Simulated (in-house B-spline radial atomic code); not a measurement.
# Yb¹⁸⁺: excited configurations in jj coupling

Wanted: excitation energies of Yb¹⁸⁺ as differences of total energies (ΔSCF).

The numbers are computed with in-house B-spline radial atomic code version 1 (Dirac-Hartree-Fock, average of configuration, Fermi nucleus, basis-set limit), except any that are marked as measured or tabulated.

## (1) What is computed

- element: ytterbium (Z = 70)
- charge: +18
- electrons: 52
- configuration: 1s2 2s2 2p6 3s2 3p6 3d10 4s2 4p6 4d10 4f-6
- Hamiltonian: Dirac-Coulomb
- nucleus: Fermi, rms radius 5.311 fm

In configurations, a minus sign after the shell means j = l − 1/2 and a plus sign j = l + 1/2; the count of electrons follows.

Settings, as recorded:

```ini
Z = 70
electrons = 52.0
configuration = 1s2 2s2 2p6 3s2 3p6 3d10 4s2 4p6 4d10 4f-6
hamiltonian = dirac
method = hf
spin_polarised = False
nucleus = fermi
rms_radius = 5.3108
mass_number = 174
atomic_mass = 173.938867545
speed_of_light = 137.035999084
```

From the earlier run of the reference: total energy -13951.883504 hartree. Levels, eight at most:

```
orbital  occupation  energy (eV)  <r> (bohr)
  3d3/2           4     -2079.77      0.1936
  3d5/2           6     -2024.23      0.1972
  4s1/2           2      -951.75      0.4777
  4p1/2           2      -862.27      0.4827
  4p3/2           4      -800.31      0.5091
  4d3/2           4      -653.90      0.5188
  4d5/2           6      -629.20      0.5293
  4f5/2           6      -450.97      0.5398
```

## (2) Configuration 1s2 2s2 2p6 3s2 3p6 3d10 4s2 4p6 4d10 4f+5 6d+1

Settings: those of step 1 with these lines changed.

```diff
@@ -2,3 +2,3 @@
 electrons = 52.0
-configuration = 1s2 2s2 2p6 3s2 3p6 3d10 4s2 4p6 4d10 4f-6
+configuration = 1s2 2s2 2p6 3s2 3p6 3d10 4s2 4p6 4d10 4f+5 6d+1
 hamiltonian = dirac
```

From the run's result record (rounded, not every field):

```text
{
  "status": "converged",
  "iterations": 9,
  "energy [hartree]": {"total": -13942.174103, "kinetic": 15494.1401858, "nuclear": -33681.0617929, "coulomb": 4513.78836691, "exact_exchange": -269.040862817},
  "breit [hartree]": {"gaunt": 15.7919, "retardation": -1.668861, "frequency_dependence": -0.2507362},
  "qed [hartree]": {"self_energy": 11.3289, "uehling": -2.001055, "wichmann_kroll": 0.07296697},
  "recoil [hartree]": 0.02781254,
  "total_with_corrections [hartree]": -13918.8731763,
  "orbitals [hartree, bohr; first row names the columns]": [
    ["name", "occ", "eps", "<r>"],
    ["1s1/2", 2.0, -2285.6315, 0.01966],
    ["2s1/2", 2.0, -406.95342, 0.082704],
    ["2p1/2", 2.0, -388.09543, 0.068818],
    ["2p3/2", 4.0, -349.55054, 0.076282],
    ["3s1/2", 2.0, -107.90282, 0.21552],
    ["3p1/2", 2.0, -99.554861, 0.20556],
    ["3p3/2", 4.0, -91.30521, 0.21943],
    ["3d3/2", 4.0, -77.268855, 0.19284],
    ["3d5/2", 6.0, -75.635526, 0.19751],
    ["4s1/2", 2.0, -35.874968, 0.47557],
    ["4p1/2", 2.0, -32.305784, 0.48031],
    ["4p3/2", 4.0, -30.398096, 0.50574],
    ["4d3/2", 4.0, -24.355338, 0.51588],
    ["4d5/2", 6.0, -24.283316, 0.5231],
    ["4f7/2", 5.0, -17.306361, 0.53377],
    ["6d5/2", 1.0, -7.2320033, 1.8436]
  ],
  "sum_r [bohr^k]": {"-1": 481.1789, "1": 17.97305, "2": 11.68681},
  "energy_minus_base [hartree]": 9.7094013,
  "energy_minus_base_with_corrections [hartree]": 9.69248802
}
```

Wall time 1.1 s (1 thread, shared host).

energy_minus_base is the energy less that of the reference run.

## (3) 1s2 2s2 2p6 3s2 3p6 3d10 4s2 4p6 4d-4 4d+5 4f-4 4f+2 6d-1

Settings: those of step 2 with these lines changed.

```diff
@@ -2,3 +2,3 @@
 electrons = 52.0
-configuration = 1s2 2s2 2p6 3s2 3p6 3d10 4s2 4p6 4d10 4f+5 6d+1
+configuration = 1s2 2s2 2p6 3s2 3p6 3d10 4s2 4p6 4d-4 4d+5 4f-4 4f+2 6d-1
 hamiltonian = dirac
```

Result record:

```text
{
  "status": "converged",
  "iterations": 9,
  "energy [hartree]": {"total": -13935.6343601, "kinetic": 15488.1885581, "nuclear": -33667.4210438, "coulomb": 4510.30479938, "exact_exchange": -266.706673655},
  "breit [hartree]": {"gaunt": 15.79069, "retardation": -1.666281, "frequency_dependence": -0.2505225},
  "qed [hartree]": {"self_energy": 11.32749, "uehling": -2.001138, "wichmann_kroll": 0.07296999},
  "recoil [hartree]": 0.02779884,
  "total_with_corrections [hartree]": -13912.3333569,
  "orbitals [hartree, bohr; first row names the columns]": [
    ["name", "occ", "eps", "<r>"],
    ["1s1/2", 2.0, -2285.8306, 0.01966],
    ["2s1/2", 2.0, -407.09507, 0.082693],
    ["2p1/2", 2.0, -388.27344, 0.068812],
    ["2p3/2", 4.0, -349.68551, 0.076266],
    ["3s1/2", 2.0, -107.89483, 0.21546],
    ["3p1/2", 2.0, -99.652034, 0.20567],
    ["3p3/2", 4.0, -91.245813, 0.21925],
    ["3d3/2", 4.0, -77.461665, 0.19318],
    ["3d5/2", 6.0, -75.519988, 0.19744],
    ["4s1/2", 2.0, -35.827555, 0.47569],
    ["4p1/2", 2.0, -32.478462, 0.48023],
    ["4p3/2", 4.0, -30.229807, 0.50619],
    ["4d3/2", 4.0, -24.713388, 0.51467],
    ["4d5/2", 5.0, -24.078262, 0.52387],
    ["4f5/2", 4.0, -17.369182, 0.53059],
    ["4f7/2", 2.0, -17.157551, 0.53556],
    ["6d3/2", 1.0, -7.2845027, 1.8295]
  ],
  "sum_r [bohr^k]": {"-1": 480.9841, "1": 17.9616, "2": 11.63875},
  "energy_minus_base [hartree]": 16.2491442,
  "energy_minus_base_with_corrections [hartree]": 16.2323074
}
```

Wall time 1.1 s (1 thread, shared host).

## (4) Run with 1s2 2s2 2p6 3s2 3p6 3d10 4s2 4p6 4d10 4f-2 4f+3 5f+1

Settings: those of step 3 with these lines changed.

```diff
@@ -2,3 +2,3 @@
 electrons = 52.0
-configuration = 1s2 2s2 2p6 3s2 3p6 3d10 4s2 4p6 4d-4 4d+5 4f-4 4f+2 6d-1
+configuration = 1s2 2s2 2p6 3s2 3p6 3d10 4s2 4p6 4d10 4f-2 4f+3 5f+1
 hamiltonian = dirac
```

Result record:

```text
{
  "status": "converged",
  "iterations": 9,
  "energy [hartree]": {"total": -13944.118401, "kinetic": 15496.2864481, "nuclear": -33698.5771251, "coulomb": 4525.78385884, "exact_exchange": -267.611582879},
  "breit [hartree]": {"gaunt": 15.79471, "retardation": -1.66848, "frequency_dependence": -0.2506609},
  "qed [hartree]": {"self_energy": 11.32811, "uehling": -2.001042, "wichmann_kroll": 0.07296648},
  "recoil [hartree]": 0.02781276,
  "total_with_corrections [hartree]": -13920.8149876,
  "orbitals [hartree, bohr; first row names the columns]": [
    ["name", "occ", "eps", "<r>"],
    ["1s1/2", 2.0, -2285.3802, 0.01966],
    ["2s1/2", 2.0, -406.68826, 0.082702],
    ["2p1/2", 2.0, -387.83661, 0.068817],
    ["2p3/2", 4.0, -349.28475, 0.076279],
    ["3s1/2", 2.0, -107.62003, 0.21552],
    ["3p1/2", 2.0, -99.320951, 0.20565],
    ["3p3/2", 4.0, -90.996583, 0.21939],
    ["3d3/2", 4.0, -77.073342, 0.19308],
    ["3d5/2", 6.0, -75.296457, 0.19738],
    ["4s1/2", 2.0, -35.623994, 0.47584],
    ["4p1/2", 2.0, -32.152191, 0.48055],
    ["4p3/2", 4.0, -30.105844, 0.5062],
    ["4d3/2", 4.0, -24.292818, 0.51582],
    ["4d5/2", 6.0, -23.91817, 0.52423],
    ["4f5/2", 2.0, -17.084676, 0.53185],
    ["4f7/2", 3.0, -17.030161, 0.53288],
    ["5f7/2", 1.0, -9.140718, 1.2597]
  ],
  "sum_r [bohr^k]": {"-1": 481.4292, "1": 17.39226, "2": 9.67299},
  "energy_minus_base [hartree]": 7.76510329,
  "energy_minus_base_with_corrections [hartree]": 7.75067669
}
```

Wall time 1 s (1 thread, shared host).

## (5) 1s2 2s2 2p6 3s2 3p6 3d10 4s2 4p6 4d-3 4d+6 4f-6 7g+1

Settings: those of step 4 with these lines changed.

```diff
@@ -2,3 +2,3 @@
 electrons = 52.0
-configuration = 1s2 2s2 2p6 3s2 3p6 3d10 4s2 4p6 4d10 4f-2 4f+3 5f+1
+configuration = 1s2 2s2 2p6 3s2 3p6 3d10 4s2 4p6 4d-3 4d+6 4f-6 7g+1
 hamiltonian = dirac
```

Result record:

```text
{
  "status": "converged",
  "iterations": 9,
  "energy [hartree]": {"total": -13931.7469167, "kinetic": 15483.7092075, "nuclear": -33646.4537358, "coulomb": 4500.2594144, "exact_exchange": -269.261802766},
  "breit [hartree]": {"gaunt": 15.79009, "retardation": -1.665543, "frequency_dependence": -0.2507615},
  "qed [hartree]": {"self_energy": 11.32817, "uehling": -2.001171, "wichmann_kroll": 0.07297116},
  "recoil [hartree]": 0.02781203,
  "total_with_corrections [hartree]": -13908.4453479,
  "orbitals [hartree, bohr; first row names the columns]": [
    ["name", "occ", "eps", "<r>"],
    ["1s1/2", 2.0, -2286.1318, 0.01966],
    ["2s1/2", 2.0, -407.38108, 0.08269],
    ["2p1/2", 2.0, -388.5262, 0.068806],
    ["2p3/2", 4.0, -349.99413, 0.076265],
    ["3s1/2", 2.0, -108.14947, 0.21544],
    ["3p1/2", 2.0, -99.946358, 0.20571],
    ["3p3/2", 4.0, -91.478213, 0.2192],
    ["3d3/2", 4.0, -77.756265, 0.19371],
    ["3d5/2", 6.0, -75.750093, 0.19696],
    ["4s1/2", 2.0, -36.058513, 0.47557],
    ["4p1/2", 2.0, -32.659862, 0.48012],
    ["4p3/2", 4.0, -30.483498, 0.50595],
    ["4d3/2", 3.0, -25.100525, 0.51368],
    ["4d5/2", 6.0, -24.200143, 0.52422],
    ["4f5/2", 6.0, -17.566961, 0.52972],
    ["7g9/2", 1.0, -3.7895237, 3.2033]
  ],
  "sum_r [bohr^k]": {"-1": 480.6846, "1": 19.32627, "2": 19.57388},
  "energy_minus_base [hartree]": 20.1365876,
  "energy_minus_base_with_corrections [hartree]": 20.1203164
}
```

Run time: 1.2 s. Hardware: 1 thread, shared host.

## (6) Run with 1s2 2s2 2p6 3s2 3p6 3d10 4s2 4p6 4d-3 4d+6 4f-1 4f+5 7f-1

Settings: those of step 5 with these lines changed.

```diff
@@ -2,3 +2,3 @@
 electrons = 52.0
-configuration = 1s2 2s2 2p6 3s2 3p6 3d10 4s2 4p6 4d-3 4d+6 4f-6 7g+1
+configuration = 1s2 2s2 2p6 3s2 3p6 3d10 4s2 4p6 4d-3 4d+6 4f-1 4f+5 7f-1
 hamiltonian = dirac
```

Result record:

```text
{
  "status": "converged",
  "iterations": 12,
  "energy [hartree]": {"total": -13932.1305523, "kinetic": 15483.3876915, "nuclear": -33646.0060663, "coulomb": 4497.29258567, "exact_exchange": -266.804763184},
  "breit [hartree]": {"gaunt": 15.76916, "retardation": -1.665932, "frequency_dependence": -0.2508702},
  "qed [hartree]": {"self_energy": 11.32971, "uehling": -2.00118, "wichmann_kroll": 0.07297151},
  "recoil [hartree]": 0.02779261,
  "total_with_corrections [hartree]": -13908.8489005,
  "orbitals [hartree, bohr; first row names the columns]": [
    ["name", "occ", "eps", "<r>"],
    ["1s1/2", 2.0, -2286.1389, 0.01966],
    ["2s1/2", 2.0, -407.39175, 0.082691],
    ["2p1/2", 2.0, -388.5334, 0.068804],
    ["2p3/2", 4.0, -350.00665, 0.076267],
    ["3s1/2", 2.0, -108.16093, 0.21543],
    ["3p1/2", 2.0, -99.83342, 0.20548],
    ["3p3/2", 4.0, -91.560259, 0.21932],
    ["3d3/2", 4.0, -77.550917, 0.1931],
    ["3d5/2", 6.0, -75.912287, 0.19737],
    ["4s1/2", 2.0, -36.059173, 0.4755],
    ["4p1/2", 2.0, -32.41925, 0.48026],
    ["4p3/2", 4.0, -30.596995, 0.50564],
    ["4d3/2", 3.0, -24.643994, 0.51513],
    ["4d5/2", 6.0, -24.497493, 0.5229],
    ["4f5/2", 1.0, -17.350181, 0.53729],
    ["4f7/2", 5.0, -17.512398, 0.53355],
    ["7f5/2", 1.0, -4.4070138, 2.977]
  ],
  "sum_r [bohr^k]": {"-1": 480.6782, "1": 19.12194, "2": 17.95737},
  "energy_minus_base [hartree]": 19.7529519,
  "energy_minus_base_with_corrections [hartree]": 19.7167638
}
```

It took 2.1 s on 1 thread, shared host.

Radial density 4πr²n(r) and radial functions P(r) = rR(r):

```
r (bohr)      4πr²n    4d5/2   4f7/2    7f5/2
 0.00214      19.32   0.0001  0.0000   0.0000
 0.00334      35.12   0.0003  0.0000   0.0000
 0.00522      58.21   0.0011  0.0000   0.0000
 0.00816      83.57   0.0038  0.0000   0.0000
  0.0128      97.57   0.0131  0.0002   0.0001
  0.0200      90.88   0.0417  0.0009   0.0003
  0.0312      89.09   0.1211  0.0042   0.0013
  0.0488      118.5   0.3088  0.0190   0.0055
  0.0763      117.2   0.6346  0.0749   0.0210
   0.119      98.06   0.9101  0.2447   0.0664
   0.187      110.2   0.5702  0.6339   0.1602
   0.292      54.63  -0.6435  1.1712   0.2405
   0.456      59.06  -1.5509  1.4225   0.0932
   0.713      22.41  -1.0370  1.0007  -0.3657
    1.11      1.315  -0.2270  0.3272  -0.3091
    1.74     0.2873  -0.0097  0.0296   0.5263
    2.73     0.2459   0.0000  0.0003  -0.4944
    4.26     0.1797   0.0000  0.0000  -0.4227
    6.66  0.0001256   0.0000  0.0000  -0.0112
    10.4  3.852e-14   0.0000  0.0000   0.0000
```

Clear maxima of the radial density (full grid of the record): 0.013, 0.061, 0.15, 0.46, 1.7, 3.4 bohr.

## (7) Configuration 1s2 2s2 2p6 3s2 3p6 3d10 4s2 4p6 4d10 4f+6

Settings: those of step 6 with these lines changed.

```diff
@@ -2,3 +2,3 @@
 electrons = 52.0
-configuration = 1s2 2s2 2p6 3s2 3p6 3d10 4s2 4p6 4d-3 4d+6 4f-1 4f+5 7f-1
+configuration = 1s2 2s2 2p6 3s2 3p6 3d10 4s2 4p6 4d10 4f+6
 hamiltonian = dirac
```

Result record:

```text
{
  "status": "converged",
  "iterations": 9,
  "energy [hartree]": {"total": -13951.326036, "kinetic": 15502.7894109, "nuclear": -33745.7589938, "coulomb": 4562.8359617, "exact_exchange": -271.192414809},
  "breit [hartree]": {"gaunt": 15.7868, "retardation": -1.668148, "frequency_dependence": -0.2506023},
  "qed [hartree]": {"self_energy": 11.32789, "uehling": -2.000941, "wichmann_kroll": 0.07296279},
  "recoil [hartree]": 0.02779727,
  "total_with_corrections [hartree]": -13928.0302813,
  "orbitals [hartree, bohr; first row names the columns]": [
    ["name", "occ", "eps", "<r>"],
    ["1s1/2", 2.0, -2284.6991, 0.01966],
    ["2s1/2", 2.0, -405.97803, 0.082698],
    ["2p1/2", 2.0, -387.13136, 0.068813],
    ["2p3/2", 4.0, -348.57809, 0.076276],
    ["3s1/2", 2.0, -106.87407, 0.21554],
    ["3p1/2", 2.0, -98.522201, 0.20557],
    ["3p3/2", 4.0, -90.285566, 0.21948],
    ["3d3/2", 4.0, -76.238862, 0.19285],
    ["3d5/2", 6.0, -74.626063, 0.19761],
    ["4s1/2", 2.0, -35.005053, 0.47754],
    ["4p1/2", 2.0, -31.42918, 0.48268],
    ["4p3/2", 4.0, -29.573247, 0.50859],
    ["4d3/2", 4.0, -23.512104, 0.52022],
    ["4d5/2", 6.0, -23.504159, 0.52758],
    ["4f7/2", 6.0, -16.478612, 0.54367]
  ],
  "sum_r [bohr^k]": {"-1": 482.1032, "1": 16.78782, "2": 8.373684},
  "energy_minus_base [hartree]": 0.557468269,
  "energy_minus_base_with_corrections [hartree]": 0.535383036
}
```

It took 0.67 s on 1 thread, shared host.

## (8) 1s2 2s2 2p6 3s2 3p6 3d10 4s2 4p6 4d10 4f-4 4f+2

Settings: those of step 7 with these lines changed.

```diff
@@ -2,3 +2,3 @@
 electrons = 52.0
-configuration = 1s2 2s2 2p6 3s2 3p6 3d10 4s2 4p6 4d10 4f+6
+configuration = 1s2 2s2 2p6 3s2 3p6 3d10 4s2 4p6 4d10 4f-4 4f+2
 hamiltonian = dirac
```

Result record:

```text
{
  "status": "converged",
  "iterations": 9,
  "energy [hartree]": {"total": -13951.504905, "kinetic": 15503.5109483, "nuclear": -33747.9951149, "coulomb": 4562.72955005, "exact_exchange": -269.75028853},
  "breit [hartree]": {"gaunt": 15.799, "retardation": -1.668094, "frequency_dependence": -0.2505115},
  "qed [hartree]": {"self_energy": 11.32663, "uehling": -2.000927, "wichmann_kroll": 0.07296226},
  "recoil [hartree]": 0.02779556,
  "total_with_corrections [hartree]": -13928.198053,
  "orbitals [hartree, bohr; first row names the columns]": [
    ["name", "occ", "eps", "<r>"],
    ["1s1/2", 2.0, -2284.6662, 0.01966],
    ["2s1/2", 2.0, -405.9421, 0.082698],
    ["2p1/2", 2.0, -387.09836, 0.068815],
    ["2p3/2", 4.0, -348.54057, 0.076274],
    ["3s1/2", 2.0, -106.8421, 0.21555],
    ["3p1/2", 2.0, -98.58641, 0.20576],
    ["3p3/2", 4.0, -90.199098, 0.21939],
    ["3d3/2", 4.0, -76.374775, 0.19333],
    ["3d5/2", 6.0, -74.476205, 0.1973],
    ["4s1/2", 2.0, -34.991217, 0.47764],
    ["4p1/2", 2.0, -31.607009, 0.48265],
    ["4p3/2", 4.0, -29.469986, 0.50886],
    ["4d3/2", 4.0, -23.862665, 0.51919],
    ["4d5/2", 6.0, -23.254589, 0.52866],
    ["4f5/2", 4.0, -16.529162, 0.54016],
    ["4f7/2", 2.0, -16.384554, 0.54512]
  ],
  "sum_r [bohr^k]": {"-1": 482.1351, "1": 16.78036, "2": 8.365238},
  "energy_minus_base [hartree]": 0.378599257,
  "energy_minus_base_with_corrections [hartree]": 0.367611292
}
```

It took 0.83 s on 1 thread, shared host.

## (9) Run with 1s2 2s2 2p6 3s2 3p6 3d10 4s2 4p6 4d10 4f-1 4f+5

Settings: those of step 8 with these lines changed.

```diff
@@ -2,3 +2,3 @@
 electrons = 52.0
-configuration = 1s2 2s2 2p6 3s2 3p6 3d10 4s2 4p6 4d10 4f-4 4f+2
+configuration = 1s2 2s2 2p6 3s2 3p6 3d10 4s2 4p6 4d10 4f-1 4f+5
 hamiltonian = dirac
```

Result record:

```text
{
  "status": "converged",
  "iterations": 10,
  "energy [hartree]": {"total": -13951.2984122, "kinetic": 15502.8995274, "nuclear": -33746.118363, "coulomb": 4561.81520523, "exact_exchange": -269.894781819},
  "breit [hartree]": {"gaunt": 15.78848, "retardation": -1.668135, "frequency_dependence": -0.25058},
  "qed [hartree]": {"self_energy": 11.32758, "uehling": -2.000938, "wichmann_kroll": 0.07296269},
  "recoil [hartree]": 0.02779686,
  "total_with_corrections [hartree]": -13928.0012483,
  "orbitals [hartree, bohr; first row names the columns]": [
    ["name", "occ", "eps", "<r>"],
    ["1s1/2", 2.0, -2284.6938, 0.01966],
    ["2s1/2", 2.0, -405.97215, 0.082698],
    ["2p1/2", 2.0, -387.12618, 0.068814],
    ["2p3/2", 4.0, -348.5718, 0.076275],
    ["3s1/2", 2.0, -106.86928, 0.21554],
    ["3p1/2", 2.0, -98.541436, 0.20562],
    ["3p3/2", 4.0, -90.26711, 0.21946],
    ["3d3/2", 4.0, -76.27591, 0.19297],
    ["3d5/2", 6.0, -74.591712, 0.19753],
    ["4s1/2", 2.0, -35.003621, 0.47756],
    ["4p1/2", 2.0, -31.475637, 0.48266],
    ["4p3/2", 4.0, -29.549305, 0.50864],
    ["4d3/2", 4.0, -23.601632, 0.51994],
    ["4d5/2", 6.0, -23.443586, 0.52783],
    ["4f5/2", 1.0, -16.454214, 0.5409],
    ["4f7/2", 5.0, -16.456958, 0.54398]
  ],
  "sum_r [bohr^k]": {"-1": 482.1083, "1": 16.78722, "2": 8.373447},
  "energy_minus_base [hartree]": 0.585092052,
  "energy_minus_base_with_corrections [hartree]": 0.564415967
}
```

Run time: 0.9 s. Hardware: 1 thread, shared host.

## (10) Energies above the reference

| net move | configuration | energy above the reference (eV) | with Breit, QED, recoil (eV) | largest <r> (bohr) |
| --- | --- | --- | --- | --- |
| 2×4f5/2 → 2×4f7/2 | 1s2 2s2 2p6 3s2 3p6 3d10 4s2 4p6 4d10 4f-4 4f+2 | 10.302 | 10.003 | 0.545 |
| 6×4f5/2 → 6×4f7/2 | 1s2 2s2 2p6 3s2 3p6 3d10 4s2 4p6 4d10 4f+6 | 15.169 | 14.569 | 0.544 |
| 5×4f5/2 → 5×4f7/2 | 1s2 2s2 2p6 3s2 3p6 3d10 4s2 4p6 4d10 4f-1 4f+5 | 15.921 | 15.359 | 0.544 |
| 4×4f5/2 → 3×4f7/2, 5f7/2 | 1s2 2s2 2p6 3s2 3p6 3d10 4s2 4p6 4d10 4f-2 4f+3 5f+1 | 211.30 | 210.91 | 1.26 |
| 6×4f5/2 → 5×4f7/2, 6d5/2 | 1s2 2s2 2p6 3s2 3p6 3d10 4s2 4p6 4d10 4f+5 6d+1 | 264.21 | 263.75 | 1.84 |
| 4d5/2, 2×4f5/2 → 2×4f7/2, 6d3/2 | 1s2 2s2 2p6 3s2 3p6 3d10 4s2 4p6 4d-4 4d+5 4f-4 4f+2 6d-1 | 442.16 | 441.70 | 1.83 |
| 4d3/2, 5×4f5/2 → 5×4f7/2, 7f5/2 | 1s2 2s2 2p6 3s2 3p6 3d10 4s2 4p6 4d-3 4d+6 4f-1 4f+5 7f-1 | 537.51 | 536.52 | 2.98 |
| 4d3/2 → 7g9/2 | 1s2 2s2 2p6 3s2 3p6 3d10 4s2 4p6 4d-3 4d+6 4f-6 7g+1 | 547.94 | 547.50 | 3.20 |

What this shows: The lowest of them is 2×4f5/2 → 2×4f7/2 at 10.302 eV and the highest 4d3/2 → 7g9/2 at 547.94 eV. Koopmans' estimate of the ionisation threshold is 450.97 eV; 2 configurations exceed it by over 2 % and could autoionise. Two partly filled shells share a symmetry and can mix in the average, which may lower the energy, for: 4×4f5/2 → 3×4f7/2, 5f7/2; 4d3/2, 5×4f5/2 → 5×4f7/2, 7f5/2. These are averages over configurations, without correlation, not spectroscopic levels.
